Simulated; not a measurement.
**Sr2Ru: from a guess to a relaxed structure**

Aim: relax a trial structure of Sr2Ru and see where it ends.

Computed with an electronic-structure code (DFT PBE, scalar-relativistic, plane waves, PAW, unless a step's input says otherwise).

1 further run of the same task is left out (it didn't finish).

### 1 The system as given

It takes space group P-3m1 (No. 164, trigonal). The conventional cell has a = 4.097 Å, b = 4.097 Å, c = 8.715 Å, α = 90.00°, β = 90.00°, γ = 120.00°. Sr (site symmetry 3m) has 3 Ru at 3.51 Å as nearest neighbours. Ru (site symmetry -3m) has 6 Sr at 3.51 Å as nearest neighbours.

Structure file:

```
Sr Ru
1.0
     4.09719    0.00000    0.00000
    -2.04860    3.54827    0.00000
     0.00000    0.00000    8.71496
Sr Ru
2 1
Direct
  0.33333 0.66667 0.29777
  0.66667 0.33333 0.70223
  0.00000 0.00000 0.00000
```

The cell is invented: close-packed layers stacked ABC|A (P-3m1, No. 164). The dimensions are guesses.

### 2 Probe: one point on a coarse mesh

Contents of input.yaml:

```yaml
crystal:
  lattice:
    - [4.09719183, 0.0, 0.0]
    - [-2.04859591, 3.5482722, 0.0]
    - [0.0, 0.0, 8.71495659]
  atoms:
    - { symbol: Sr, position: [0.33333333, 0.66666667, 0.29776527] }
    - { symbol: Sr, position: [0.66666667, 0.33333333, 0.70223473] }
    - { symbol: Ru, position: [0.0, 0.0, 0.0] }
basis:
  ecutwfc: 420
kpoints:
  mp_grid: { grid: [6, 6, 2] }
hamiltonian:
  xc: pbe
scf:
  occupations: { method: gaussian, width: 0.1 }
  lower_state_search: "off"
output:
  forces: true
  stress: true
  eigenvalues: true
```

Launch:

```bash
$ dft run input.yaml --threads 1 --pin off --max-ram 2048MiB --backend cpu --events-out ev --progress --plain --runs-dir out
```

The log of the run (excerpt; [...] marks lines left out):

```text
[...]
SCF converged after 8 iterations
Free energy (F): -12963.984984 eV
[...]
E sigma→0 (E₀):  -12963.966708 eV
Entropy (-TS):   -0.036552 eV (-12.184 meV/atom)
Fermi energy:    6.017792 eV
[...]
--- Forces (eV/Å), atoms counted from 1 ---
  atom   1  Sr    -0.00000000    -0.00000000    -1.47253109
  atom   2  Sr     0.00000000     0.00000000     1.47253109
  atom   3  Ru    -0.00000000    -0.00000000     0.00000000
[...]
--- Stress (GPa, compression-positive) ---
       -4.192185       0.000000      -0.000000
       -0.000000      -4.192185       0.000000
       -0.000000       0.000000      -7.336198
  P = ⅓ Tr σ = -5.2402 GPa (-52.402 kbar)
--- Band table (eV; the first three rows and the last of 14) ---
  k-point 0: bands = ["-65.1786", "-35.2947", "-35.2947", "-34.9937", "-29.8002", "-29.7917", "-11.8112", "-11.7176", "-11.7176", "-11.7036", "-11.7036", "-11.6860", "2.6183", "4.6496", "4.7114", "5.6337", "5.6337", "5.8275", "5.9338", "5.9338", "8.5586", "9.0491"]
[...]
```

Run time: 3.9 s. Hardware: 1 thread of Arm Neoverse N1, shared host; peak memory 0.35 GiB.

The probe gives pressure -5.2 GPa, largest force 1.47 eV/Å, gap on this mesh none (metal). A cheap, loose relaxation comes first.

### 3 Rough relaxation on the coarse mesh

input.yaml: that of step 2 with these lines changed.

```diff
@@ -22 +22,6 @@
   eigenvalues: true
+relax:
+  adjacent_minimum: "off"
+  f_tol: 0.04
+  max_steps: 70
+  cell: { stress_tol: 0.4 }
```

Launch:

```bash
$ dft run input.yaml --threads 1 --pin off --max-ram 2048MiB --backend cpu --events-out ev --progress --plain --runs-dir out
```

The log of the run:

```text
Warning: RAYON_NUM_THREADS=1 ignored (pool sized by the plan → 1); use --threads N
Engine: dft, aarch64-unknown-linux-gnu
Pseudopotentials: kind: paw
Pseudopotential: Sr, paw, valence charge 10, recommended cutoff 420 eV (normal), Sr.paw
Pseudopotential: Ru, paw, valence charge 16, recommended cutoff 420 eV (normal), Ru.paw
Functional definition: PBE
  parameter kappa = 0.804
  parameter beta = 0.06672455060314922
  exchange = pbe_x(kappa = kappa, mu = beta*pi^2/3)
  correlation = pbe_c(beta = beta)
Crystal: 3 atoms, lattice volume = 126.698 Å³
Basis set: ecut = 420 eV, 2465 PW (Γ), exchange–correlation on 60×60×120 points (8 copies of the dense FFT grid, shifted against one another)
Bands: 22, of which v1, the nominal top of the filled ones, is band 18 counted from 1 (17 counted from 0)
Symmetry: 12 space group operations
Space group: P-3m1 (ITA 164), of the structure as read, at distance tolerance 5.0e-5 Å
k-points: 14 of 72
Non-local potential: Sr, projectors of the file, l = 0: 3, l = 1: 2, l = 2: 2
Non-local potential: Ru, projectors of the file, l = 0: 3, l = 1: 2, l = 2: 2, l = 3: 1
PAW form: soft (Blöchl's): semilocal exchange-correlation on the pseudo side does not see the compensation charge
PAW one-centre angular grid: Sr, 110 points (default); XC on 64 Gauss nodes
PAW one-centre angular grid: Ru, 590 points (default); XC on 64 Gauss nodes
Initial density: superposition of atomic densities (neutral atoms: chi_scale 0, normalization atom), corrected by the library's trained network
Initial wavefunctions: pseudopotential atomic-orbital guess
Functional: x = pbe(κ = 0.804, μ = 0.2195149727645171), c = pbe(β = 0.06672455060314922)
SCF iter   1: F=—  HF=-12964.030132 eV  |F-HF|=—  |Δ(HF+E_count)|=         —  Δρ=1.31e-2  dr2=8.59e-1  ethr=1.77e-3  ⟨swp⟩=7.1  Hψ=1639  notcnv=0
preconditioner: auto → Kerker (q_TF=auto, 2.212 Å⁻¹)  [metal: Δε(μ)=0.037 eV  Ē_g=1.919 eV  σ=0.100 eV  W_gap=0.21  n_scr=24 (ndim 8)  ℏωp=11.4 eV  f_vac=0.000  D(μ)=6.41/eV (n_scr^D=50)]
SCF iter   2: F=—  HF=-12963.995458 eV  |F-HF|=—  |Δ(HF+E_count)|=   3.47e-2  Δρ=5.45e-3  dr2=1.98e-1  ethr=1.77e-3  ⟨swp⟩=1.1  Hψ=422  notcnv=0
SCF iter   3: F=—  HF=-12963.985084 eV  |F-HF|=—  |Δ(HF+E_count)|=   1.04e-2  Δρ=1.41e-3  dr2=4.46e-3  ethr=5.50e-4  ⟨swp⟩=1.0  Hψ=306  notcnv=0
SCF iter   4: F=—  HF=-12963.985093 eV  |F-HF|=—  |Δ(HF+E_count)|=   8.84e-6  Δρ=1.24e-3  dr2=9.09e-4  ethr=1.24e-5  ⟨swp⟩=2.3  Hψ=420  notcnv=0
SCF iter   5: F=—  HF=-12963.984979 eV  |F-HF|=—  |Δ(HF+E_count)|=   1.15e-4  Δρ=2.08e-4  dr2=7.50e-5  ethr=2.53e-6  ⟨swp⟩=1.5  Hψ=366  notcnv=0
SCF iter   6: F=—  HF=-12963.984985 eV  |F-HF|=—  |Δ(HF+E_count)|=   6.65e-6  Δρ=7.65e-5  dr2=1.41e-5  ethr=2.08e-7  ⟨swp⟩=1.9  Hψ=424  notcnv=0
SCF iter   7: F=—  HF=-12963.984985 eV  |F-HF|=—  |Δ(HF+E_count)|=   7.05e-7  Δρ=3.03e-5  dr2=1.37e-6  ethr=3.92e-8  ⟨swp⟩=2.2  Hψ=404  notcnv=0
SCF iter   8: F=-12963.984984 eV  HF=-12963.984984 eV  |F-HF|=2.40e-8  |Δ(HF+E_count)|=   1.24e-7  Δρ=6.50e-6  dr2=5.29e-8  ethr=2.78e-10  ⟨swp⟩=6.6  Hψ=1748  notcnv=0
SCF 1 converged in 8 iterations: F = -12963.984984 eV  dr2 = 5.29e-8
relax step   1: F+E_penalty+E_count = -12963.98498442 eV  Δ(F+E_penalty+E_count) = +0.000e0 eV  max|allowed force component| = 1.473e0 eV/Å  Δτ_max = 0.0000 Å  P = -5.240 GPa  Ω = 126.698 Å³  (8 SCF iters, dr2 threshold 1.00e-7 eV, accepted)
Crystal: 3 atoms, lattice volume = 118.942 Å³
Basis set: ecut = 420 eV, 2345 PW (Γ), exchange–correlation on 60×60×120 points (8 copies of the dense FFT grid, shifted against one another)
Initial density: handed on by an earlier stage of this run
Initial wavefunctions: those handed on with the density
SCF iter   1: F=—  HF=-12964.990191 eV  |F-HF|=—  |Δ(HF+E_count)|=         —  Δρ=1.92e-2  dr2=3.20e0  ethr=3.10e-3  ⟨swp⟩=7.4  Hψ=1623  notcnv=0
preconditioner: auto → Kerker (q_TF=auto, 2.236 Å⁻¹)  [metal: Δε(μ)=0.084 eV  Ē_g=2.280 eV  σ=0.100 eV  W_gap=0.44  n_scr=24 (ndim 8)  ℏωp=11.8 eV  f_vac=0.000  D(μ)=3.06/eV (n_scr^D=22)]
SCF iter   2: F=—  HF=-12964.852518 eV  |F-HF|=—  |Δ(HF+E_count)|=   1.38e-1  Δρ=7.59e-3  dr2=8.42e-1  ethr=3.10e-3  ⟨swp⟩=1.1  Hψ=422  notcnv=0
SCF iter   3: F=—  HF=-12964.766244 eV  |F-HF|=—  |Δ(HF+E_count)|=   8.63e-2  Δρ=3.98e-3  dr2=1.28e-1  ethr=2.34e-3  ⟨swp⟩=2.3  Hψ=341  notcnv=0
SCF iter   4: F=—  HF=-12964.757642 eV  |F-HF|=—  |Δ(HF+E_count)|=   8.60e-3  Δρ=1.58e-3  dr2=1.02e-2  ethr=3.55e-4  ⟨swp⟩=2.0  Hψ=363  notcnv=0
SCF iter   5: F=—  HF=-12964.757888 eV  |F-HF|=—  |Δ(HF+E_count)|=   2.45e-4  Δρ=7.34e-4  dr2=3.27e-3  ethr=2.84e-5  ⟨swp⟩=1.4  Hψ=311  notcnv=0
SCF iter   6: F=—  HF=-12964.757713 eV  |F-HF|=—  |Δ(HF+E_count)|=   1.74e-4  Δρ=2.60e-4  dr2=5.48e-4  ethr=9.09e-6  ⟨swp⟩=1.0  Hψ=306  notcnv=0
SCF iter   7: F=—  HF=-12964.757685 eV  |F-HF|=—  |Δ(HF+E_count)|=   2.85e-5  Δρ=6.89e-5  dr2=2.32e-5  ethr=1.52e-6  ⟨swp⟩=1.1  Hψ=307  notcnv=0
SCF iter   8: F=—  HF=-12964.757716 eV  |F-HF|=—  |Δ(HF+E_count)|=   3.11e-5  Δρ=1.48e-5  dr2=8.89e-7  ethr=6.46e-8  ⟨swp⟩=2.2  Hψ=545  notcnv=0  defer=2
SCF iter   9: F=-12964.757715 eV  HF=-12964.757716 eV  |F-HF|=1.39e-7  |Δ(HF+E_count)|=   8.83e-8  Δρ=5.47e-6  dr2=1.65e-7  ethr=8.33e-10  ⟨swp⟩=8.4  Hψ=1521  notcnv=0
SCF 2 converged in 9 iterations: F = -12964.757715 eV  dr2 = 1.65e-7
relax step   2: F+E_penalty+E_count = -12964.75771548 eV  Δ(F+E_penalty+E_count) = -7.727e-1 eV  max|allowed force component| = 1.128e0 eV/Å  Δτ_max = 0.1953 Å  P = -4.594 GPa  Ω = 118.942 Å³  energy of the carried Pulay correction = +4.273e-4 eV  (9 SCF iters, dr2 threshold 3.00e-7 eV, accepted)
Crystal: 3 atoms, lattice volume = 109.110 Å³
Basis set: ecut = 420 eV, 2163 PW (Γ), exchange–correlation on 60×60×120 points (8 copies of the dense FFT grid, shifted against one another)
SCF iter   1: F=—  HF=-12965.537001 eV  |F-HF|=—  |Δ(HF+E_count)|=         —  Δρ=2.16e-2  dr2=3.11e0  ethr=3.10e-3  ⟨swp⟩=7.4  Hψ=1780  notcnv=0
preconditioner: auto → Kerker (q_TF=auto, 2.268 Å⁻¹)  [metal: Δε(μ)=0.105 eV  Ē_g=2.641 eV  σ=0.100 eV  W_gap=0.49  n_scr=22 (ndim 8)  ℏωp=12.3 eV  f_vac=0.000  D(μ)=1.77/eV (n_scr^D=4)]
SCF iter   2: F=—  HF=-12965.379953 eV  |F-HF|=—  |Δ(HF+E_count)|=   1.57e-1  Δρ=7.92e-3  dr2=8.41e-1  ethr=3.10e-3  ⟨swp⟩=1.0  Hψ=420  notcnv=0
SCF iter   3: F=—  HF=-12965.293467 eV  |F-HF|=—  |Δ(HF+E_count)|=   8.65e-2  Δρ=2.90e-3  dr2=9.64e-2  ethr=2.34e-3  ⟨swp⟩=1.9  Hψ=331  notcnv=0
SCF iter   4: F=—  HF=-12965.280367 eV  |F-HF|=—  |Δ(HF+E_count)|=   1.31e-2  Δρ=1.25e-3  dr2=3.55e-3  ethr=2.68e-4  ⟨swp⟩=1.7  Hψ=347  notcnv=0
SCF iter   5: F=—  HF=-12965.280165 eV  |F-HF|=—  |Δ(HF+E_count)|=   2.02e-4  Δρ=5.16e-4  dr2=7.15e-4  ethr=9.85e-6  ⟨swp⟩=2.0  Hψ=395  notcnv=0
SCF iter   6: F=—  HF=-12965.280142 eV  |F-HF|=—  |Δ(HF+E_count)|=   2.28e-5  Δρ=1.12e-4  dr2=2.15e-5  ethr=1.99e-6  ⟨swp⟩=1.0  Hψ=306  notcnv=0
SCF iter   7: F=—  HF=-12965.280134 eV  |F-HF|=—  |Δ(HF+E_count)|=   7.84e-6  Δρ=4.34e-5  dr2=3.19e-6  ethr=5.99e-8  ⟨swp⟩=2.3  Hψ=531  notcnv=0  defer=2
SCF iter   8: F=-12965.280135 eV  HF=-12965.280135 eV  |F-HF|=4.91e-9  |Δ(HF+E_count)|=   1.45e-7  Δρ=1.10e-5  dr2=1.78e-7  ethr=8.33e-10  ⟨swp⟩=6.8  Hψ=1647  notcnv=0
SCF 3 converged in 8 iterations: F = -12965.280135 eV  dr2 = 1.78e-7
relax step   3: F+E_penalty+E_count = -12965.28013459 eV  Δ(F+E_penalty+E_count) = -5.224e-1 eV  max|allowed force component| = 4.104e-1 eV/Å  Δτ_max = 0.1913 Å  P = -1.919 GPa  Ω = 109.110 Å³  energy of the carried Pulay correction = +1.010e-3 eV  (8 SCF iters, dr2 threshold 3.00e-7 eV, accepted)
Crystal: 3 atoms, lattice volume = 102.700 Å³
Basis set: ecut = 420 eV, 2007 PW (Γ), exchange–correlation on 60×60×120 points (8 copies of the dense FFT grid, shifted against one another)
iter 1 solved again at ethr=2.68e-3 eV; its pass at ethr=3.10e-3 eV (dr2=9.64e-1 eV) is discarded
SCF iter   1: F=—  HF=-12965.403574 eV  |F-HF|=—  |Δ(HF+E_count)|=         —  Δρ=1.24e-2  dr2=9.49e-1  ethr=2.68e-3  ⟨swp⟩=1.0  Hψ=2105  notcnv=0
preconditioner: auto → Kerker (q_TF=auto, 2.291 Å⁻¹)  [metal: Δε(μ)=0.030 eV  Ē_g=10.748 eV  σ=0.100 eV  W_gap=0.17  n_scr=22 (ndim 8)  ℏωp=18.0 eV  f_vac=0.000  D(μ)=2.67/eV (n_scr^D=22)]
SCF iter   2: F=—  HF=-12965.359254 eV  |F-HF|=—  |Δ(HF+E_count)|=   4.43e-2  Δρ=5.75e-3  dr2=3.25e-1  ethr=2.64e-3  ⟨swp⟩=1.0  Hψ=308  notcnv=0
SCF iter   3: F=—  HF=-12965.327030 eV  |F-HF|=—  |Δ(HF+E_count)|=   3.22e-2  Δρ=2.82e-3  dr2=4.90e-2  ethr=9.03e-4  ⟨swp⟩=1.4  Hψ=314  notcnv=0
SCF iter   4: F=—  HF=-12965.322934 eV  |F-HF|=—  |Δ(HF+E_count)|=   4.10e-3  Δρ=1.06e-3  dr2=2.49e-3  ethr=1.36e-4  ⟨swp⟩=1.2  Hψ=343  notcnv=0
SCF iter   5: F=—  HF=-12965.322892 eV  |F-HF|=—  |Δ(HF+E_count)|=   4.17e-5  Δρ=5.20e-4  dr2=9.52e-4  ethr=6.93e-6  ⟨swp⟩=2.0  Hψ=382  notcnv=0
SCF iter   6: F=—  HF=-12965.322846 eV  |F-HF|=—  |Δ(HF+E_count)|=   4.58e-5  Δρ=2.66e-4  dr2=2.50e-4  ethr=2.64e-6  ⟨swp⟩=1.0  Hψ=308  notcnv=0
SCF iter   7: F=—  HF=-12965.322847 eV  |F-HF|=—  |Δ(HF+E_count)|=   8.88e-7  Δρ=1.14e-4  dr2=3.67e-5  ethr=6.95e-7  ⟨swp⟩=1.7  Hψ=318  notcnv=0
SCF iter   8: F=-12965.322845 eV  HF=-12965.322845 eV  |F-HF|=1.79e-7  |Δ(HF+E_count)|=   1.97e-6  Δρ=1.17e-5  dr2=2.81e-7  ethr=8.33e-10  ⟨swp⟩=6.9  Hψ=1717  notcnv=0
SCF 4 converged in 8 iterations: F = -12965.322845 eV  dr2 = 2.81e-7
relax step   4: F+E_penalty+E_count = -12965.32284480 eV  Δ(F+E_penalty+E_count) = -4.271e-2 eV  max|allowed force component| = 2.682e-1 eV/Å  Δτ_max = 0.1121 Å  P = +1.053 GPa  Ω = 102.700 Å³  energy of the carried Pulay correction = +1.416e-3 eV  (8 SCF iters, dr2 threshold 3.00e-7 eV, accepted)
Crystal: 3 atoms, lattice volume = 104.397 Å³
Basis set: ecut = 420 eV, 2055 PW (Γ), exchange–correlation on 60×60×120 points (8 copies of the dense FFT grid, shifted against one another)
iter 1 solved again at ethr=1.30e-3 eV; its pass at ethr=3.10e-3 eV (dr2=4.68e-1 eV) is discarded
SCF iter   1: F=—  HF=-12965.372178 eV  |F-HF|=—  |Δ(HF+E_count)|=         —  Δρ=9.99e-3  dr2=4.94e-1  ethr=1.30e-3  ⟨swp⟩=1.0  Hψ=1851  notcnv=0
preconditioner: auto → Kerker (q_TF=auto, 2.285 Å⁻¹)  [metal: Δε(μ)=0.075 eV  Ē_g=10.538 eV  σ=0.100 eV  W_gap=0.38  n_scr=22 (ndim 8)  ℏωp=17.8 eV  f_vac=0.000  D(μ)=3.84/eV (n_scr^D=36)]
SCF iter   2: F=—  HF=-12965.348974 eV  |F-HF|=—  |Δ(HF+E_count)|=   2.32e-2  Δρ=3.64e-3  dr2=1.18e-1  ethr=1.30e-3  ⟨swp⟩=1.0  Hψ=308  notcnv=0
preconditioner: auto → Resta (q_TF=auto, 2.285 Å⁻¹)  ε∞=3.8  [insulator: Δε(μ)=0.119 eV  Ē_g=10.554 eV  σ=0.100 eV  W_gap=0.56  n_scr=22 (ndim 8)  ℏωp=17.8 eV  f_vac=0.000  D(μ)=3.33/eV (n_scr^D=24)  ε∞_Penn≈3.8]
SCF iter   3: F=—  HF=-12965.338934 eV  |F-HF|=—  |Δ(HF+E_count)|=   1.00e-2  Δρ=9.63e-4  dr2=1.23e-3  ethr=3.28e-4  ⟨swp⟩=1.2  Hψ=311  notcnv=0
SCF iter   4: F=—  HF=-12965.338878 eV  |F-HF|=—  |Δ(HF+E_count)|=   5.64e-5  Δρ=2.88e-4  dr2=2.13e-4  ethr=3.41e-6  ⟨swp⟩=2.1  Hψ=505  notcnv=0
SCF iter   5: F=—  HF=-12965.338863 eV  |F-HF|=—  |Δ(HF+E_count)|=   1.43e-5  Δρ=7.66e-5  dr2=3.86e-6  ethr=5.92e-7  ⟨swp⟩=1.1  Hψ=309  notcnv=0
SCF iter   6: F=—  HF=-12965.338863 eV  |F-HF|=—  |Δ(HF+E_count)|=   1.67e-7  Δρ=1.95e-5  dr2=3.57e-7  ethr=8.33e-10  ⟨swp⟩=9.3  Hψ=1779  notcnv=0
SCF iter   7: F=-12965.338863 eV  HF=-12965.338863 eV  |F-HF|=2.14e-8  |Δ(HF+E_count)|=   3.95e-8  Δρ=7.08e-6  dr2=5.51e-8  ethr=8.33e-10  ⟨swp⟩=4.8  Hψ=1158  notcnv=0
SCF 5 converged in 7 iterations: F = -12965.338863 eV  dr2 = 5.51e-8
relax step   5: F+E_penalty+E_count = -12965.33886320 eV  Δ(F+E_penalty+E_count) = -1.602e-2 eV  max|allowed force component| = 9.650e-3 eV/Å  Δτ_max = 0.0469 Å  P = -0.134 GPa  Ω = 104.397 Å³  energy of the carried Pulay correction = +1.306e-3 eV  (7 SCF iters, dr2 threshold 3.00e-7 eV, accepted)
Basis set: ecut = 420 eV, 2055 PW (Γ), exchange–correlation on 54×54×120 points (8 copies of the dense FFT grid, shifted against one another)
Initial wavefunctions: pseudopotential atomic-orbital guess (no wavefunctions were taken with the density)
iter 1 solved again at ethr=1.92e-6 eV; its pass at ethr=3.10e-3 eV (dr2=6.92e-4 eV) is discarded
SCF iter   1: F=—  HF=-12965.337199 eV  |F-HF|=—  |Δ(HF+E_count)|=         —  Δρ=2.44e-4  dr2=9.20e-6  ethr=1.92e-6  ⟨swp⟩=3.0  Hψ=2499  notcnv=0
preconditioner: auto → Resta (q_TF=auto, 2.285 Å⁻¹)  ε∞=3.8  [insulator: Δε(μ)=0.158 eV  Ē_g=10.586 eV  σ=0.100 eV  W_gap=0.70  n_scr=22 (ndim 8)  ℏωp=17.8 eV  f_vac=0.000  D(μ)=3.37/eV (n_scr^D=24)  ε∞_Penn≈3.8]
SCF iter   2: F=—  HF=-12965.337203 eV  |F-HF|=—  |Δ(HF+E_count)|=   3.76e-6  Δρ=1.22e-4  dr2=2.11e-6  ethr=2.56e-8  ⟨swp⟩=2.0  Hψ=561  notcnv=0
SCF iter   3: F=—  HF=-12965.337199 eV  |F-HF|=—  |Δ(HF+E_count)|=   3.63e-6  Δρ=1.57e-5  dr2=1.54e-7  ethr=5.87e-9  ⟨swp⟩=2.1  Hψ=563  notcnv=0
SCF iter   4: F=—  HF=-12965.337199 eV  |F-HF|=—  |Δ(HF+E_count)|=   4.37e-8  Δρ=3.74e-6  dr2=9.74e-9  ethr=4.27e-10  ⟨swp⟩=2.5  Hψ=568  notcnv=0
iter 5 did not close the SCF: its close was put off for the readings that it lacked (scf_convergence_deferred on its scf_iter line)
SCF iter   5: F=-12965.337199 eV  HF=-12965.337199 eV  |F-HF|=1.96e-10  |Δ(HF+E_count)|=   2.52e-9  Δρ=1.07e-6  dr2=6.10e-10  ethr=2.71e-11  ⟨swp⟩=1.3  Hψ=334  notcnv=0
SCF iter   6: F=-12965.337199 eV  HF=-12965.337199 eV  |F-HF|=1.46e-10  |Δ(HF+E_count)|=  3.62e-10  Δρ=3.30e-7  dr2=2.25e-10  ethr=1.69e-12  ⟨swp⟩=3.2  Hψ=1417  notcnv=0
SCF 6 converged in 6 iterations: F = -12965.337199 eV  dr2 = 2.25e-10
relax step   6: F+E_penalty+E_count = -12965.33719909 eV  Δ(F+E_penalty+E_count) = +1.664e-3 eV  max|allowed force component| = 9.353e-3 eV/Å  Δτ_max = 0.0000 Å  P = -0.130 GPa  Ω = 104.397 Å³  stress off target by 2.01e-1 GPa  SCF on the basis re-selected at this cell (its energy is not comparable with the rows above)  (6 SCF iters)
basis re-selected at this cell: Δ(F+E_penalty+E_count) = +1.664e-3 eV, ΔP = +0.003 GPa vs the last step (what re-selecting the basis moved, of the pressure what is left beyond the Pulay correction that the steps carried, after the strain that the cell walked since its last selection, with what the two solves' SCF thresholds leave and, on support functions, any second-order correction that the steps lacked; it is no measure of the basis error at this ecutwfc). The dense FFT grid was sized anew with the basis: this SCF ran on 27×27×60 points, the steps before it on 30×30×60, so part of this shift can come from that change (see relax.cell in the input reference). This SCF's stress stands 2.01e-1 GPa from its target on what of the cell is left free (relax.cell.stress_tol is 4.00e-1 GPa) and its largest allowed force component is 9.35e-3 eV/Å (relax.f_tol is 4.00e-2 eV/Å): within both
SCF converged after 6 iterations
Free energy (F): -12965.337199 eV
Harris-Foulkes:  -12965.337199 eV  (|F-HF|=1.46e-10)
Internal energy: -12965.320354 eV  (E = F + TS)
E sigma→0 (E₀):  -12965.328777 eV
Entropy (-TS):   -0.016845 eV (-5.615 meV/atom)
Fermi energy:    7.853575 eV
--- Per-component energies (eV) ---
  E_band       = -463.759473
  E_kinetic    = 1007.943166
  E_local      = -4677.515081  (includes V_loc(G=0)·N_el)
  E_nonlocal   = 752.718570
  E_hartree    = 1659.587966
  E_xc         = -534.555688
  E_vxc        = -559.706144  (∫ρ·V_xc dr)
  E_paw        = -8852.364785  (= ΣΔE_a)
  E_vpaw       = -306.374854  (= ΣTr[D̂ρ^β])
  E_aug_tail   = -0.000187  (compensation charges beyond the density's cutoff)
  E_ewald      = -2321.134316
  E_smearing   = -0.016845  (= −TS)
  E_closure    = 0.000000  (closes the sum)
  Σ components = -12965.337199   (vs F -12965.337199, Δ=0.00e0)
--- Forces (eV/Å), atoms counted from 1 ---
  atom   1  Sr    -0.00000000    -0.00000000    -0.00935259
  atom   2  Sr     0.00000000     0.00000000     0.00935259
  atom   3  Ru     0.00000000    -0.00000000     0.00000000
  max |Σ_I F_I| component: 2.96e-31 eV/Å
--- Stress (GPa, compression-positive) ---
       -0.200913       0.000000      -0.000000
        0.000000      -0.200913       0.000000
       -0.000000       0.000000       0.011334
  P = ⅓ Tr σ = -0.1302 GPa (-1.302 kbar)
--- Band table (eV; the first three rows and the last of 14) ---
  k-point 0: bands = ["-63.2157", "-33.3218", "-33.3218", "-33.1748", "-27.2028", "-27.1913", "-9.3490", "-9.2045", "-9.1018", "-9.1018", "-9.0829", "-9.0829", "4.2472", "6.1614", "6.6394", "7.0320", "7.0320", "7.2524", "7.2524", "7.6230", "11.2558", "11.3125"]
  k-point 1: bands = ["-63.2157", "-33.3218", "-33.3218", "-33.1748", "-27.2005", "-27.1935", "-9.2958", "-9.2594", "-9.0989", "-9.0989", "-9.0858", "-9.0858", "4.7336", "5.3842", "6.2376", "7.0365", "7.0365", "7.2542", "7.2542", "8.7736", "10.4119", "11.3410"]
  k-point 2: bands = ["-63.2156", "-33.3257", "-33.3227", "-33.1737", "-27.1921", "-27.1836", "-9.3205", "-9.2127", "-9.2024", "-9.1947", "-9.1257", "-9.1099", "4.7534", "6.3458", "6.7404", "6.9810", "7.1723", "7.3593", "7.5660", "7.7571", "10.6157", "11.4914"]
  k-point 13: bands = ["-63.2150", "-33.3328", "-33.3328", "-33.1701", "-27.1555", "-27.1555", "-9.4075", "-9.3942", "-9.3942", "-9.3847", "-9.2015", "-9.2015", "6.8192", "6.8192", "6.9462", "7.2341", "7.2341", "8.8574", "8.8818", "9.1588", "9.1588", "10.3216"]
--- Relaxed structure (5 steps of the walk, 5 accepted, 1 SCFs on fresh bases) ---
  F+E_penalty+E_count = -12965.33719909 eV   max|allowed force component| = 9.353e-3 eV/Å   (the final SCF, on the basis selected at the relaxed cell)
  cell:  # Å, volume = 104.3970 Å³
    - [3.858286814926449, -2.7184262855760763e-9, -6.782162837134069e-17]
    - [-1.9291434051089984, 3.3413743981720674, 5.0866221281954097e-17]
    - [-1.4426040377641654e-16, 4.1644391595440596e-17, 8.097822936581268]
  atoms:
    - { symbol: Sr, position: [0.33333333333333337, 0.6666666666666667, 0.2459261669845008] }
    - { symbol: Sr, position: [0.6666666666666667, 0.33333333333333337, 0.7540738330154995] }
    - { symbol: Ru, position: [6.042476361624637e-34, -4.5231632545345295e-36, -1.1869459682199748e-66] }
```

It took 26 s on 1 thread of Arm Neoverse N1, shared host; peak memory 0.37 GiB.

The steps of the relaxation:

| step | energy from step 1 (eV/cell) | largest force component (eV/Å) | pressure (GPa) | volume (Å³) |
| --- | --- | --- | --- | --- |
| 1 | 0.0000 | 1.4725 | -5.24 | 126.70 |
| 2 | -0.7727 | 1.1281 | -4.59 | 118.94 |
| 3 | -1.2952 | 0.4104 | -1.92 | 109.11 |
| 4 | -1.3379 | 0.2682 | 1.05 | 102.70 |
| 5 | -1.3539 | 0.0097 | -0.13 | 104.40 |
| 6 | -1.3522 | 0.0094 | -0.13 | 104.40 |

Step 1 is the start. Step 6 repeats the geometry before it on a plane-wave basis chosen anew for that cell, so its energy need not be comparable with the rows above.

|  | before | after | change |
| --- | --- | --- | --- |
| a (Å) | 4.097 | 3.858 | -5.8 % |
| b (Å) | 4.097 | 3.858 | -5.8 % |
| c (Å) | 8.715 | 8.098 | -7.1 % |
| volume (Å³/atom) | 42.23 | 34.80 | -17.6 % |
| shortest distance (Å) | 3.511 | 2.988 | -14.9 % |
| space group (0.01 Å) | P-3m1 | P-3m1 | same |

Forces and stress were held to the start's 12 operations: a distortion of lower symmetry was not tested.

[end of part 1 of 2]
